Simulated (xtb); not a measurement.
**C2H6GeS (SMILES C=[CH][GeH2][SH]): GFN2-xTB**

We compute a geometry optimisation of C2H6GeS. 

Program for the calculation: xtb 6.7.1.

6 further runs of the same task are left out: 6 set aside as unsound or not needed.

**1. The molecule**

C2H6GeS has 10 atoms, charge 0, and is taken as a singlet. As SMILES, `C=[CH][GeH2][SH]`. The shape comes from GFN2-xTB, which is rough for such elements, and wasn't checked as a minimum. This is one conformer, not always the lowest. The run starts from this shape.

Bond lengths: C1–C2 1.322 Å, C2–Ge3 1.963 Å, Ge3–S4 2.211 Å, C1–H5 1.080 Å, C1–H6 1.080 Å, C2–H7 1.082 Å, Ge3–H8 1.515 Å, Ge3–H9 1.505 Å, S4–H10 1.326 Å. Some angles: C1–C2–Ge3 123.4°, C2–Ge3–S4 111.3°, C1–C2–H7 119.9°, Ge3–C2–H7 116.6°, C2–C1–H5 122.6°, C2–C1–H6 121.4°, C2–Ge3–H8 109.8°, C2–Ge3–H9 113.0°, S4–Ge3–H8 109.9°, S4–Ge3–H9 104.5°.

**2. A geometry optimisation at GFN2-xTB**

File .CHRG:

```
0
```

File .UHF:

```
0
```

File input.xyz:

```xyz
10

C     -0.93356000     1.48760000    -0.10072000
C     -0.89760000     0.19457000    -0.37540000
Ge     0.31870000    -1.06615000     0.51057000
S      2.43214000    -0.50863000     0.17834000
H     -1.61095000     2.16885000    -0.59364000
H     -0.28346000     1.92312000     0.64325000
H     -1.55937000    -0.21677000    -1.12663000
H      0.06750000    -2.46945000    -0.00300000
H      0.16274000    -1.08155000     2.00692000
H      2.30386000    -0.43159000    -1.13966000
```

Started as:

```sh
xtb input.xyz --opt vtight --gfn 2 | tee run.log
```

Output:

```text
* xtb version 6.7.1
   ID    Z sym.   atoms
    1    6 C      1, 2
    2   32 Ge     3
    3   16 S      4
    4    1 H      5-10

           -------------------------------------------------
          |                Calculation Setup                |
           -------------------------------------------------

          program call               : xtb input.xyz --opt vtight --gfn 2
          coordinate file            : input.xyz
          omp threads                :                     1

           -------------------------------------------------
          |                 G F N 2 - x T B                 |
           -------------------------------------------------

      * Hamiltonian:
        H0-scaling (s, p, d)           1.850000    2.230000    2.230000
        zeta-weighting                 0.500000
      * Dispersion:
        s8                             2.700000
        a1                             0.520000
        a2                             5.000000
        s9                             5.000000
      * Repulsion:
        kExp                           1.500000    1.000000
        rExp                           1.000000
      * Coulomb:
        alpha                          2.000000
        third order                    shell-resolved
        anisotropic                    true
        a3                             3.000000
        a5                             4.000000
        cn-shift                       1.200000
        cn-exp                         4.000000
        max-rad                        5.000000

          ...................................................
          :                      SETUP                      :
          :.................................................:
          :  # basis functions                  34          :
          :  # atomic orbitals                  32          :
          :  # shells                           16          :
          :  # electrons                        24          :
          :  max. iterations                   250          :
          :  Hamiltonian                  GFN2-xTB          :
          :  restarted?                      false          :
          :  GBSA solvation                  false          :
          :  PC potential                    false          :
          :  electronic temp.          300.0000000     K    :
          :  accuracy                    1.0000000          :
          :  -> integral cutoff          0.2500000E+02      :
          :  -> integral neglect         0.1000000E-07      :
          :  -> SCF convergence          0.1000000E-05 Eh   :
          :  -> wf. convergence          0.1000000E-03 e    :
          :  Broyden damping             0.4000000          :
          :  net charge                          0          :
          :  unpaired electrons                  0          :
          ...................................................

 iter      E             dE          RMSdq      gap      omega  full diag
   1    -12.4944133 -0.124944E+02  0.604E+00    4.44       0.0  T
   2    -12.4699882  0.244251E-01  0.825E+00    3.54       1.0  T
   3    -12.6176383 -0.147650E+00  0.385E+00    3.67       1.0  T
[... 9 lines of this table left out ...]
  13    -12.6267924 -0.718554E-10  0.576E-05    3.75     549.5  T

   *** convergence criteria satisfied after 13 iterations ***

         #    Occupation            Energy/Eh            Energy/eV
      -------------------------------------------------------------
         1        2.0000           -0.7080337             -19.2666
       ...           ...                  ...                  ...
         6        2.0000           -0.4943378             -13.4516
         7        2.0000           -0.4761847             -12.9576
         8        2.0000           -0.4503410             -12.2544
[... 8 lines of this table left out ...]
        17                         -0.1003904              -2.7318
       ...                                ...                  ...
        32                          1.1781323              32.0586
      -------------------------------------------------------------
                  HL-Gap            0.1378545 Eh            3.7512 eV
             Fermi-level           -0.3143114 Eh           -8.5528 eV

 SCC (total)                   0 d,  0 h,  0 min,  0.017 sec
 SCC setup                      ...        0 min,  0.000 sec (  2.089%)
 Dispersion                     ...        0 min,  0.000 sec (  0.556%)
 classical contributions        ...        0 min,  0.000 sec (  0.181%)
 integral evaluation            ...        0 min,  0.003 sec ( 15.198%)
 iterations                     ...        0 min,  0.009 sec ( 53.598%)
 molecular gradient             ...        0 min,  0.005 sec ( 26.877%)
 printout                       ...        0 min,  0.000 sec (  1.288%)

[... 3 lines left out ...]
         :: total energy             -12.487657512227 Eh    ::
[... 39 lines left out ...]
          :   energy convergence         0.1000000E-06 Eh   :
          :   grad. convergence          0.2000000E-03 Eh/α :
[... 26 lines left out ...]
 * total energy  :   -12.4876575 Eh     change       -0.4341416E-11 Eh
[... 16 lines left out ...]
 * total energy  :   -12.4876359 Eh     change        0.2163856E-04 Eh
[... 18 lines left out ...]
 * total energy  :   -12.4876600 Eh     change       -0.2408617E-04 Eh
[... 18 lines left out ...]
 * total energy  :   -12.4876581 Eh     change        0.1864526E-05 Eh
[... 17 lines left out ...]
 * total energy  :   -12.4876615 Eh     change       -0.3380454E-05 Eh
[... 16 lines left out ...]
 * total energy  :   -12.4876628 Eh     change       -0.1316412E-05 Eh
[... 18 lines left out ...]
 * total energy  :   -12.4876644 Eh     change       -0.1603429E-05 Eh
[... 17 lines left out ...]
 * total energy  :   -12.4876647 Eh     change       -0.2902966E-06 Eh
[... 16 lines left out ...]
 * total energy  :   -12.4876650 Eh     change       -0.2906609E-06 Eh
[... 16 lines left out ...]
 * total energy  :   -12.4876651 Eh     change       -0.1521711E-06 Eh
[... 15 lines left out ...]
 * total energy  :   -12.4876652 Eh     change       -0.1153760E-06 Eh
[... 16 lines left out ...]
 * total energy  :   -12.4876653 Eh     change       -0.1049569E-06 Eh
[... 15 lines left out ...]
 * total energy  :   -12.4876655 Eh     change       -0.1018500E-06 Eh
[... 15 lines left out ...]
 * total energy  :   -12.4876656 Eh     change       -0.1149057E-06 Eh
[... 16 lines left out ...]
 * total energy  :   -12.4876658 Eh     change       -0.2346619E-06 Eh
[... 16 lines left out ...]
 * total energy  :   -12.4876660 Eh     change       -0.2455521E-06 Eh
[... 16 lines left out ...]
 * total energy  :   -12.4876663 Eh     change       -0.2659815E-06 Eh
[... 16 lines left out ...]
 * total energy  :   -12.4876666 Eh     change       -0.2961971E-06 Eh
[... 17 lines left out ...]
 * total energy  :   -12.4876669 Eh     change       -0.3360638E-06 Eh
[... 17 lines left out ...]
 * total energy  :   -12.4876673 Eh     change       -0.3859907E-06 Eh
[... 28 lines left out ...]
 * total energy  :   -12.4876678 Eh     change       -0.4466426E-06 Eh
[... 16 lines left out ...]
 * total energy  :   -12.4876678 Eh     change       -0.4663918E-07 Eh
[... 4 lines left out ...]
   *** GEOMETRY OPTIMIZATION CONVERGED AFTER 22 ITERATIONS ***
[... 2 lines left out ...]
 total energy gain   :        -0.0000103 Eh       -0.0065 kcal/mol
[... 15 lines left out ...]
 final structure:
[... 35 lines left out ...]
          |                Final Singlepoint                |
[... 18 lines left out ...]
          :  -> SCF convergence          0.1000000E-05 Eh   :
          :  -> wf. convergence          0.1000000E-03 e    :
[... 10 lines left out ...]
   *** convergence criteria satisfied after 3 iterations ***
[... 16 lines left out ...]
 SCC (total)                   0 d,  0 h,  0 min,  0.011 sec
 SCC setup                      ...        0 min,  0.000 sec (  1.299%)
 Dispersion                     ...        0 min,  0.000 sec (  0.564%)
 classical contributions        ...        0 min,  0.000 sec (  0.208%)
 integral evaluation            ...        0 min,  0.002 sec ( 21.584%)
 iterations                     ...        0 min,  0.003 sec ( 27.575%)
 molecular gradient             ...        0 min,  0.005 sec ( 45.990%)
 printout                       ...        0 min,  0.000 sec (  2.481%)

         :::::::::::::::::::::::::::::::::::::::::::::::::::::
         ::                     SUMMARY                     ::
         :::::::::::::::::::::::::::::::::::::::::::::::::::::
         :: total energy             -12.487667823688 Eh    ::
         :: gradient norm              0.000199306599 Eh/a0 ::
         :: HOMO-LUMO gap              3.751508409934 eV    ::
         ::.................................................::
         :: SCC energy               -12.626962884401 Eh    ::
         :: -> isotropic ES            0.002148629237 Eh    ::
         :: -> anisotropic ES          0.001096652554 Eh    ::
         :: -> anisotropic XC          0.008624181722 Eh    ::
         :: -> dispersion             -0.006217176536 Eh    ::
         :: repulsion energy           0.139295060713 Eh    ::
         :: add. restraining           0.000000000000 Eh    ::
         :: total charge               0.000000000000 e     ::
         :::::::::::::::::::::::::::::::::::::::::::::::::::::

           -------------------------------------------------
          |                Property Printout                |
           -------------------------------------------------

    * Orbital Energies and Occupations

         #    Occupation            Energy/Eh            Energy/eV
      -------------------------------------------------------------
         1        2.0000           -0.7080189             -19.2662
         2        2.0000           -0.6437744             -17.5180
         3        2.0000           -0.6180725             -16.8186
[... 19 lines of this table left out ...]
        23                          0.1153962               3.1401
       ...                                ...                  ...
        32                          1.1786296              32.0721
      -------------------------------------------------------------
                  HL-Gap            0.1378654 Eh            3.7515 eV
             Fermi-level           -0.3143453 Eh           -8.5538 eV

     #   Z          covCN         q      C6AA      α(0)
     1   6 C        2.854    -0.067    29.655     8.925
     2   6 C        2.794    -0.075    29.859     8.951
     3  32 Ge       3.671     0.173   168.432    23.309
[... 6 lines of this table left out ...]
    10   1 H        0.923     0.169     1.273     1.764

 Mol. C6AA /au·bohr⁶  :       2084.780267
 Mol. C8AA /au·bohr⁸  :      91466.538033
 Mol. α(0) /au        :         76.824187

Wiberg/Mayer (AO) data.
largest (>0.10) Wiberg bond orders for each atom

 ---------------------------------------------------------------------------
     #   Z sym  total        # sym  WBO       # sym  WBO       # sym  WBO
 ---------------------------------------------------------------------------
     1   6 C    3.991 --     2 C    1.981     5 H    0.970     6 H    0.970
     2   6 C    3.983 --     1 C    1.981     7 H    0.959     3 Ge   0.871
     3  32 Ge   3.673 --     4 S    1.023     2 C    0.871     9 H    0.834
                             8 H    0.825
     4  16 S    2.137 --     3 Ge   1.023    10 H    0.931
     5   1 H    0.998 --     1 C    0.970
     6   1 H    0.997 --     1 C    0.970
     7   1 H    0.998 --     2 C    0.959
     8   1 H    1.000 --     3 Ge   0.825
     9   1 H    1.000 --     3 Ge   0.834
    10   1 H    0.972 --     4 S    0.931
 ---------------------------------------------------------------------------

Topologies differ in total number of bonds
Writing topology from bond orders to xtbtopo.mol

molecular dipole:
                 x           y           z       tot (Debye)
 q only:       -0.612       0.107      -0.372
   full:       -0.912       0.184      -0.497       2.682
molecular quadrupole (traceless):
                xx          xy          yy          xz          yz          zz
 q only:       -3.698       0.617       1.820      -2.497       0.403       1.878
  q+dip:       -7.212       0.216       3.759      -1.606       1.233       3.453
   full:       -6.210       0.473       2.205      -2.497       0.690       4.004

           -------------------------------------------------
          |                Geometry Summary                 |
           -------------------------------------------------

      molecular mass/u    :      134.7614539
   center of mass at/Å    :        0.5759600      -0.5523155       0.2769892
  moments of inertia/u·Å² :        0.9223686E+02   0.2124852E+03   0.2840684E+03
rotational constants/cm⁻¹ :        0.1827646E+00   0.7933556E-01   0.5934357E-01

 * 8 selected distances

     #   Z          #   Z                                           value/Å
     1   6 C        2   6 C                                       1.3222897
     3  32 Ge       4  16 S                                       2.2101274 (max)
     1   6 C        5   1 H                                       1.0797326
     1   6 C        6   1 H                                       1.0796967 (min)
     2   6 C        7   1 H                                       1.0820145
     3  32 Ge       8   1 H                                       1.5143631
     3  32 Ge       9   1 H                                       1.5046685
     4  16 S       10   1 H                                       1.3262373

 * 5 distinct bonds (by element types)

   Z      Z             #   av. dist./Å        max./Å        min./Å
   1 H    6 C           3     1.0804813     1.0820145     1.0796967
   6 C    6 C           1     1.3222897     1.3222897     1.3222897
   1 H   16 S           1     1.3262373     1.3262373     1.3262373
   1 H   32 Ge          2     1.5095158     1.5143631     1.5046685
  16 S   32 Ge          1     2.2101274     2.2101274     2.2101274

optimized geometry written to: xtbopt.xyz

           -------------------------------------------------
          | TOTAL ENERGY              -12.487667823688 Eh   |
          | GRADIENT NORM               0.000199306599 Eh/α |
          | HOMO-LUMO GAP               3.751508409934 eV   |
           -------------------------------------------------

------------------------------------------------------------------------
------------------------------------------------------------------------
 total:
 * wall-time:     0 d,  0 h,  0 min,  0.319 sec
 *  cpu-time:     0 d,  0 h,  0 min,  0.307 sec
 * ratio c/w:     0.965 speedup
 SCF:
 * wall-time:     0 d,  0 h,  0 min,  0.017 sec
 *  cpu-time:     0 d,  0 h,  0 min,  0.016 sec
 * ratio c/w:     0.941 speedup
 ANC optimizer:
 * wall-time:     0 d,  0 h,  0 min,  0.283 sec
 *  cpu-time:     0 d,  0 h,  0 min,  0.274 sec
 * ratio c/w:     0.969 speedup
```

Standard error:

```text
normal termination of xtb
```

It took 0.35 s on 1 thread of Intel Xeon at 2.50GHz (Skylake/Cascade Lake), shared host.

Steps, from the record of the run:

```csv
step,energy from the first frame kept (eV)
0,0.0000
1,0.0006
2,-0.0001
3,0.0000
4,-0.0001
5,-0.0001
6,-0.0002
7,-0.0002
8,-0.0002
9,-0.0002
10,-0.0002
11,-0.0002
12,-0.0002
13,-0.0002
14,-0.0002
15,-0.0002
16,-0.0002
17,-0.0002
18,-0.0003
19,-0.0003
20,-0.0003
21,-0.0003
```

After the run. Bond lengths: C1–C2 1.322 Å, C2–Ge3 1.963 Å, Ge3–S4 2.210 Å, C1–H5 1.080 Å, C1–H6 1.080 Å, C2–H7 1.082 Å, Ge3–H8 1.514 Å, Ge3–H9 1.505 Å, S4–H10 1.326 Å. Some angles: C1–C2–Ge3 123.3°, C2–Ge3–S4 111.1°, C1–C2–H7 119.9°, Ge3–C2–H7 116.7°, C2–C1–H5 122.6°, C2–C1–H6 121.4°, C2–Ge3–H8 109.8°, C2–Ge3–H9 113.2°, S4–Ge3–H8 109.8°, S4–Ge3–H9 104.7°.

**3. Outcome**

At GFN2-xTB:

| quantity | value |
| --- | --- |
| total energy at the end | -12.48767 Eh |
| dipole moment | 2.68 D |
| HOMO energy | -10.43 eV |
| LUMO energy | -6.68 eV |
| HOMO–LUMO gap | 3.75 eV |
| dispersion energy | -16.32 kJ/mol |
| mean polarisability (D4 model) | 76.8 bohr³ |

What this shows: At the final geometry: Bond lengths: C1–C2 1.322 Å, C2–Ge3 1.963 Å, Ge3–S4 2.210 Å, C1–H5 1.080 Å, C1–H6 1.080 Å, C2–H7 1.082 Å, Ge3–H8 1.514 Å, Ge3–H9 1.505 Å, S4–H10 1.326 Å. Some angles: C1–C2–Ge3 123.3°, C2–Ge3–S4 111.1°, C1–C2–H7 119.9°, Ge3–C2–H7 116.7°, C2–C1–H5 122.6°, C2–C1–H6 121.4°, C2–Ge3–H8 109.8°, C2–Ge3–H9 113.2°, S4–Ge3–H8 109.8°, S4–Ge3–H9 104.7°. The optimisation took 22 steps and changed the energy by -0.000 eV. Mulliken charges run from -0.30 on S4 to +0.17 on Ge3.
